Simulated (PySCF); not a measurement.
# BiH2F: NMR shieldings, spin-spin couplings, relativistic core levels, part 2 of 2

PySCF 2.14.0. Atoms count from 0. The steps go on from the part before.

## (6) NMR shieldings: PBE0/pcJ-1 Bi:dyall-v2z, spin-free

What the job is given:

```
{"job": {"kind": "hnmr", "xc": "PBE0", "basis": {"default": "pcJ-1", "Bi": "dyall-v2z"}, "rel": "sf"}, "charge": 0, "multiplicity": 1}
Bi     0.036411     0.004452     0.767409
H      1.534108     0.083026    -0.238521
H     -0.672814     1.326230    -0.238212
F     -0.814416    -1.504148    -0.321146
```

Method: PBE0/pcJ-1 Bi:dyall-v2z GIAO NMR shielding, spin-free X2C, Gaussian nuclei, gas phase.

What it wrote:

```text
spin-free SCF
coarse grid: 19000 points
cycle   1  E = -21636.1799175973  dE = -1.142e+00  |g| = 2.081e+00  |ddm| = 1.814e+00
cycle   2  E = -21635.7433618497  dE =  4.366e-01  |g| = 1.748e+00  |ddm| = 1.693e+00
cycle   3  E = -21636.0456089470  dE = -3.022e-01  |g| = 1.229e+00  |ddm| = 1.832e+00
cycle   4  E = -21636.2587651179  dE = -2.132e-01  |g| = 1.446e-01  |ddm| = 5.981e-01
cycle   5  E = -21636.2628941712  dE = -4.129e-03  |g| = 4.633e-02  |ddm| = 1.598e-01
cycle   6  E = -21636.2630989788  dE = -2.048e-04  |g| = 1.987e-02  |ddm| = 4.435e-02
cycle   7  E = -21636.2631497353  dE = -5.076e-05  |g| = 4.290e-03  |ddm| = 1.280e-02
cycle   8  E = -21636.2631505707  dE = -8.354e-07  |g| = 5.086e-04  |ddm| = 1.669e-03
final grid: 37544 points
cycle   9  E = -21636.2572203847  dE = -3.336e-04  |g| = 7.624e-02  |ddm| = 1.192e-03
cycle  10  E = -21636.2572201963  dE =  1.884e-07  |g| = 1.384e-03  |ddm| = 1.152e-03
cycle  11  E = -21636.2572195343  dE =  6.620e-07  |g| = 2.497e-03  |ddm| = 2.170e-03
cycle  12  E = -21636.2572204720  dE = -9.376e-07  |g| = 9.941e-05  |ddm| = 1.441e-03
cycle  13  E = -21636.2572204726  dE = -6.257e-10  |g| = 8.379e-06  |ddm| = 5.010e-05
converged SCF energy = -21636.2572204726
check of the scalar solution
cycle   1  E = -21636.2572204728  dE = -2.164e+04  |FDS-SDF| = 8.379e-06
cycle   2  E = -21636.2572204726  dE =  2.183e-10  |FDS-SDF| = 7.051e-06
converged, E = -21636.2572204726

Field gradients (au) and densities at the nuclei (bohr^-3)
atom        Vxx        Vyy        Vzz        centre      nuclear mean
  0 Bi    -2.3149    -9.9220    12.2369    2950988.204    2679241.329
  1 H     -0.0432    -0.0501     0.0933          0.382          0.382
  2 H     -0.0432    -0.0501     0.0933          0.382          0.382
  3 F     -0.9066    -1.0335     1.9402        449.613        449.594
without picture change
  0 Bi                          16.0057                   7917623.908

Core orbital energies (eV)
atom   shell        mean    spread
  0 Bi 1s       -90474.356   0.000
  0 Bi 2s       -16293.722   0.000
  0 Bi 3s        -3953.099   0.000
  0 Bi 4s         -918.106   0.000
  0 Bi 5s         -164.136   0.000
  0 Bi 6s          -18.293   0.000
  0 Bi 2p       -14015.299   0.018
  0 Bi 3p        -3295.915   0.049
  0 Bi 4p         -700.475   0.096
  0 Bi 5p         -102.063   0.198
  0 Bi 3d        -2600.321   0.042
  0 Bi 4d         -441.429   0.091
  0 Bi 5d          -30.180   0.398
  0 Bi 4f         -159.233   0.099

Shielding tensors (ppm)
atom      isotropic    diamagn.    paramagn.     s11        s22        s33       span
  0 Bi     4537.03    10477.04    -5940.01    2582.11    4187.88    6841.11    4259.00
  1 H        24.20       26.22       -2.02      13.78      18.43      40.40      26.62
  2 H        24.20       26.23       -2.03      13.78      18.43      40.40      26.62
  3 F       490.95      474.33       16.62     405.38     463.59     603.89     198.51
```

It took 41 s on 1 thread of Arm Neoverse V1, shared host; peak memory 0.99 GiB.

## (7) NMR shieldings: PBE0/pcJ-1 Bi:dyall-v2z, non-relativistic

What the job is given:

```
{"job": {"kind": "hnmr", "xc": "PBE0", "basis": {"default": "pcJ-1", "Bi": "dyall-v2z"}, "rel": "nr"}, "charge": 0, "multiplicity": 1}
Bi     0.036411     0.004452     0.767409
H      1.534108     0.083026    -0.238521
H     -0.672814     1.326230    -0.238212
F     -0.814416    -1.504148    -0.321146
```

Method: PBE0/pcJ-1 Bi:dyall-v2z GIAO NMR shielding, non-relativistic, Gaussian nuclei, gas phase.

What it wrote:

```text
non-relativistic SCF
coarse grid: 19000 points
cycle   1  E = -20196.4975609638  dE = -4.865e+03  |g| = 4.050e+01  |ddm| = 1.032e+01
cycle   2  E = -20196.3593917113  dE =  1.382e-01  |g| = 1.374e+01  |ddm| = 4.910e+00
cycle   3  E = -20197.6536930605  dE = -1.294e+00  |g| = 7.901e+00  |ddm| = 5.534e+00
cycle   4  E = -20199.5481619800  dE = -1.894e+00  |g| = 1.070e+00  |ddm| = 3.130e+00
cycle   5  E = -20199.6210650536  dE = -7.290e-02  |g| = 6.294e-01  |ddm| = 9.587e-01
cycle   6  E = -20199.6791670260  dE = -5.810e-02  |g| = 9.754e-02  |ddm| = 4.230e-01
cycle   7  E = -20199.6799367708  dE = -7.697e-04  |g| = 1.590e-02  |ddm| = 7.306e-02
cycle   8  E = -20199.6799654341  dE = -2.866e-05  |g| = 3.094e-03  |ddm| = 1.823e-02
cycle   9  E = -20199.6799665840  dE = -1.150e-06  |g| = 6.422e-04  |ddm| = 2.981e-03
final grid: 37544 points
cycle  10  E = -20199.6794576273  dE = -6.409e-07  |g| = 2.861e-03  |ddm| = 1.288e-03
cycle  11  E = -20199.6794576227  dE =  4.642e-09  |g| = 9.663e-04  |ddm| = 9.108e-04
cycle  12  E = -20199.6794576320  dE = -9.328e-09  |g| = 8.248e-04  |ddm| = 7.755e-04
cycle  13  E = -20199.6794576632  dE = -3.124e-08  |g| = 1.265e-04  |ddm| = 3.657e-04
cycle  14  E = -20199.6794576654  dE = -2.201e-09  |g| = 1.823e-05  |ddm| = 8.268e-05
converged SCF energy = -20199.6794576654
check of the scalar solution
cycle   1  E = -20199.6794576656  dE = -2.020e+04  |FDS-SDF| = 1.823e-05
cycle   2  E = -20199.6794576652  dE =  3.092e-10  |FDS-SDF| = 2.382e-05
converged, E = -20199.6794576652

Field gradients (au) and densities at the nuclei (bohr^-3)
atom        Vxx        Vyy        Vzz        centre      nuclear mean
  0 Bi    -0.4922    -8.2260     8.7182     404421.818     401724.766
  1 H     -0.0504    -0.0588     0.1092          0.394          0.394
  2 H     -0.0504    -0.0588     0.1091          0.394          0.394
  3 F     -0.7968    -0.9863     1.7831        444.825        444.798

Core orbital energies (eV)
atom   shell        mean    spread
  0 Bi 1s       -81168.215   0.000
  0 Bi 2s       -13758.374   0.000
  0 Bi 3s        -3316.556   0.000
  0 Bi 4s         -755.561   0.000
  0 Bi 5s         -132.470   0.000
  0 Bi 6s          -16.468   0.000
  0 Bi 2p       -13252.330   0.021
  0 Bi 3p        -3074.705   0.058
  0 Bi 4p         -648.345   0.118
  0 Bi 5p          -95.307   0.251
  0 Bi 3d        -2624.411   0.046
  0 Bi 4d         -450.430   0.105
  0 Bi 5d          -34.193   0.382
  0 Bi 4f         -180.411   0.114

Shielding tensors (ppm)
atom      isotropic    diamagn.    paramagn.     s11        s22        s33       span
  0 Bi     5082.89    10222.33    -5139.44    3159.18    5196.41    6893.09    3733.91
  1 H        24.63       27.32       -2.69      14.18      18.86      40.86      26.68
  2 H        24.63       27.33       -2.70      14.18      18.86      40.86      26.67
  3 F       532.24      474.64       57.59     394.33     501.23     701.15     306.82
```

Wall time 38 s (1 thread of Arm Neoverse V1, shared host); peak memory 0.99 GiB.

## (8) Spin-spin couplings: PBE0/pcJ-1 Bi:dyall-v2z, non-relativistic

What the job is given:

```
{"job": {"kind": "hj", "xc": "PBE0", "basis": {"default": "pcJ-1", "Bi": "dyall-v2z"}, "rel": "nr", "atoms": [0]}, "charge": 0, "multiplicity": 1}
Bi     0.036411     0.004452     0.767409
H      1.534108     0.083026    -0.238521
H     -0.672814     1.326230    -0.238212
F     -0.814416    -1.504148    -0.321146
```

With the program's defaults for keys left out, this is: PBE0/pcJ-1 Bi:dyall-v2z indirect spin-spin coupling, non-relativistic, Gaussian nuclei, gas phase.

What it wrote:

```text
non-relativistic SCF
coarse grid: 19000 points
cycle   1  E = -20196.4975609638  dE = -4.865e+03  |g| = 4.050e+01  |ddm| = 1.032e+01
cycle   2  E = -20196.3593917113  dE =  1.382e-01  |g| = 1.374e+01  |ddm| = 4.910e+00
cycle   3  E = -20197.6536930605  dE = -1.294e+00  |g| = 7.901e+00  |ddm| = 5.534e+00
cycle   4  E = -20199.5481619800  dE = -1.894e+00  |g| = 1.070e+00  |ddm| = 3.130e+00
cycle   5  E = -20199.6210650536  dE = -7.290e-02  |g| = 6.294e-01  |ddm| = 9.587e-01
cycle   6  E = -20199.6791670260  dE = -5.810e-02  |g| = 9.754e-02  |ddm| = 4.230e-01
cycle   7  E = -20199.6799367708  dE = -7.697e-04  |g| = 1.590e-02  |ddm| = 7.306e-02
cycle   8  E = -20199.6799654341  dE = -2.866e-05  |g| = 3.094e-03  |ddm| = 1.823e-02
cycle   9  E = -20199.6799665840  dE = -1.150e-06  |g| = 6.422e-04  |ddm| = 2.981e-03
final grid: 37544 points
cycle  10  E = -20199.6794576273  dE = -6.409e-07  |g| = 2.861e-03  |ddm| = 1.288e-03
cycle  11  E = -20199.6794576227  dE =  4.642e-09  |g| = 9.663e-04  |ddm| = 9.108e-04
cycle  12  E = -20199.6794576320  dE = -9.328e-09  |g| = 8.248e-04  |ddm| = 7.755e-04
cycle  13  E = -20199.6794576632  dE = -3.124e-08  |g| = 1.265e-04  |ddm| = 3.657e-04
cycle  14  E = -20199.6794576654  dE = -2.201e-09  |g| = 1.823e-05  |ddm| = 8.268e-05
converged SCF energy = -20199.6794576654
two-component SCF
cycle   1  E = -20199.6794576654  dE = -2.020e+04  |FDS-SDF| = 1.823e-05
cycle   2  E = -20199.6794576652  dE =  2.328e-10  |FDS-SDF| = 2.383e-05
converged, E = -20199.6794576652

Indirect spin-spin couplings
  i        j     bonds      J/Hz   K/1e19 T2/J   anisotropy/Hz
  0 209Bi   1   1H    1       52.81       26.89       568.9
  0 209Bi   2   1H    1       52.96       26.96       568.9
  0 209Bi   3  19F    1    -1092.73     -591.00      -709.0
```

Run time: 86 s. Hardware: 1 thread of Arm Neoverse V1, shared host; peak memory 0.73 GiB.

## (9) Shieldings side by side

```csv
run,Bi0,F3,H1,H2,time
"step 3, PBE0/pcJ-1 Bi:dyall-v2z, spin–orbit",8000.1,505.1,-5.3,-5.3,2.7 min
"step 6, PBE0/pcJ-1 Bi:dyall-v2z, spin-free",4537.0,491.0,24.2,24.2,41 s
"step 7, PBE0/pcJ-1 Bi:dyall-v2z, non-relativistic",5082.9,532.2,24.6,24.6,38 s
```

## (10) Results

The summary covers parts 1 to 2.

```
                                                                     quantity                                       value
                                                                  point group                                          Cs
                                         rotational constants (main isotopes)                       77.84, 6.62, 6.62 GHz
energy from spin-orbit coupling (step 3, PBE0/pcJ-1 Bi:dyall-v2z, spin–orbit)                                 -27.0404 Eh
                     shieldings (step 3, PBE0/pcJ-1 Bi:dyall-v2z, spin–orbit)  Bi0 8000.1, H1 -5.3, H2 -5.3, F3 505.1 ppm
energy from spin-orbit coupling (step 4, PBE0/pcJ-1 Bi:dyall-v2z, spin–orbit)                                 -27.0404 Eh
       largest reduced coupling (step 4, PBE0/pcJ-1 Bi:dyall-v2z, spin–orbit)  Bi0–H1: J = -1525.0 Hz, K = -776·10¹⁹ T²/J
       Bi0 4f7/2 binding energy (step 5, PBE0/pcJ-1 Bi:dyall-v2z, spin–orbit)                    164.1 eV, 4f5/2 169.6 eV
energy from spin-orbit coupling (step 5, PBE0/pcJ-1 Bi:dyall-v2z, spin–orbit)                                 -27.0404 Eh
                      shieldings (step 6, PBE0/pcJ-1 Bi:dyall-v2z, spin-free)  Bi0 4537.0, H1 24.2, H2 24.2, F3 491.0 ppm
               shieldings (step 7, PBE0/pcJ-1 Bi:dyall-v2z, non-relativistic)  Bi0 5082.9, H1 24.6, H2 24.6, F3 532.2 ppm
 largest reduced coupling (step 8, PBE0/pcJ-1 Bi:dyall-v2z, non-relativistic)  Bi0–F3: J = -1092.7 Hz, K = -591·10¹⁹ T²/J
```

The start was shaken at random, so part of the energy gained undoes that. The optimisation took 4 steps and gained 0.146 eV; among the close pairs (by a distance rule), Bi0–H1 changed most, from 1.718 to 1.806 Å. In step 3, Bi0 has the widest tensor, 5787 ppm. Couplings to heavy atoms from non-relativistic runs lack large relativistic terms. Bi0 moves most between the runs, by 3463 ppm; the labels say what changes from run to run.
